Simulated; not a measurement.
# YbMg2Bi2 (P-3m1): equation of state

An exercise on one series of results from a longer session: the logs are not shown, and one member is left open.

Computed with an electronic-structure code (DFT PBE+U (U_eff = 6 eV on Yb 4f), scalar-relativistic, plane waves, PAW, unless a step's input says otherwise).

**The structure to begin with**

It takes space group P-3m1 (No. 164, trigonal). Conventional cell: a = 4.794 Å, b = 4.794 Å, c = 7.728 Å, α = 90.00°, β = 90.00°, γ = 120.00°. Yb (site symmetry -3m) is surrounded by 6 Bi at 3.33 Å. Mg (site symmetry 3m) is surrounded by 4 Bi at 2.95 to 3.01 Å. Around Bi (site symmetry 3m) lie 4 Mg at 2.95 to 3.01 Å and 3 Yb at 3.33 Å.

As a file:

```
Yb Mg Bi
1.0
     4.79420    0.00000    0.00000
    -2.39710    4.15190    0.00000
     0.00000    0.00000    7.72811
Yb Mg Bi
1 2 2
Direct
  0.00000 0.00000 0.00000
  0.66667 0.33333 0.62878
  0.33333 0.66667 0.37122
  0.66667 0.33333 0.23990
  0.33333 0.66667 0.76010
```

An earlier run at PBE+U (U_eff = 6 eV on Yb 4f) left this cell at 30.766 Å³/atom and 0.01 GPa (10×10×6 mesh).

Volume factors to run: 0.980, 1.020, 0.960, 1.040.

The first run:

File input.yaml:

```yaml
crystal:
  lattice:
    - [4.7620243728, 0.0, 0.0]
    - [-2.3810121864, 4.1240340803, 0.0]
    - [0.0, 0.0, 7.6762401135]
  atoms:
    - { symbol: Yb, position: [0.0, 0.0, 0.0] }
    - { symbol: Mg, position: [0.6666666667, 0.3333333333, 0.6287836986] }
    - { symbol: Mg, position: [0.3333333333, 0.6666666667, 0.3712163014] }
    - { symbol: Bi, position: [0.6666666667, 0.3333333333, 0.2399046678] }
    - { symbol: Bi, position: [0.3333333333, 0.6666666667, 0.7600953322] }
basis:
  ecutwfc: 420
  ecutrho_ratio: 4
kpoints:
  mp_grid: { grid: [10, 10, 6] }
hamiltonian:
  xc: pbe
  hubbard: { sites: [{ species: Yb, l: f, u_eff: 6.0 }] }
scf:
  occupations: { method: gaussian, width: 0.05 }
output:
  forces: true
  stress: true
  eigenvalues: true
  populations: true
relax:
  f_tol: 0.01
  max_steps: 40
  cell: { stress_tol: 0.1, fix: [volume] }
```

Run with:

```sh
$ dft run input.yaml --threads 4 --pin off --max-ram 10240MiB --backend cpu --events-out ev --progress --plain --runs-dir out
```

Among the steps run: Volume × 0.980; At 1.020 of the relaxed volume; Volume × 0.960; Volume × 1.040.

One of the session's tables, all rows but one given; the rest of the session is left out.

```
volume (Å³/atom)  energy (meV/atom)  pressure (GPa)  gap (eV)
          29.535               5.84            1.57      0.29
          30.150               1.42            0.75      0.22
          30.766               0.00            0.01      0.15
          31.381                  ?               ?         ?
          31.996               4.95           -1.25      0.03
```

**Question.** Estimate the row for volume (Å³/atom) = 31.381.

Worked estimate for «energy (meV/atom)». A straight line through the neighbours (30.766, 0.00) and (31.996, 4.95) gives 0.00 + (4.95 − 0.00) × (31.381 − 30.766) / (31.996 − 30.766) = 2.48; a parabola fitted to 3 rows on both sides gives 1.18.

As computed: energy (meV/atom): 1.27; pressure (GPa): -0.66; gap (eV): 0.09. In «energy (meV/atom)» the line misses by +1.21 and the parabola by -0.09.

volume (Å³/atom), energy (meV/atom) and a bar:
```
    29.54        5.8 ##############################
    30.15        1.4 #######
    30.77        0.0 
    31.38        1.3 #######
    32.00        5.0 #########################
```

Caveats from the session: Spin–orbit coupling is left out, though the cell holds Bi; in elements this heavy it can shift levels and gaps by tenths of an eV.

Wall time of the runs with 5 atoms in the input, where recorded: PBE+U fixed-volume relaxation (4 runs), 31 to 33 s each; PBE+U single point, 47 s. They ran on 4 threads of Arm Neoverse V2. The times give a sense of scale, and aren't a controlled comparison. The hosts were shared, and the program was a development build.
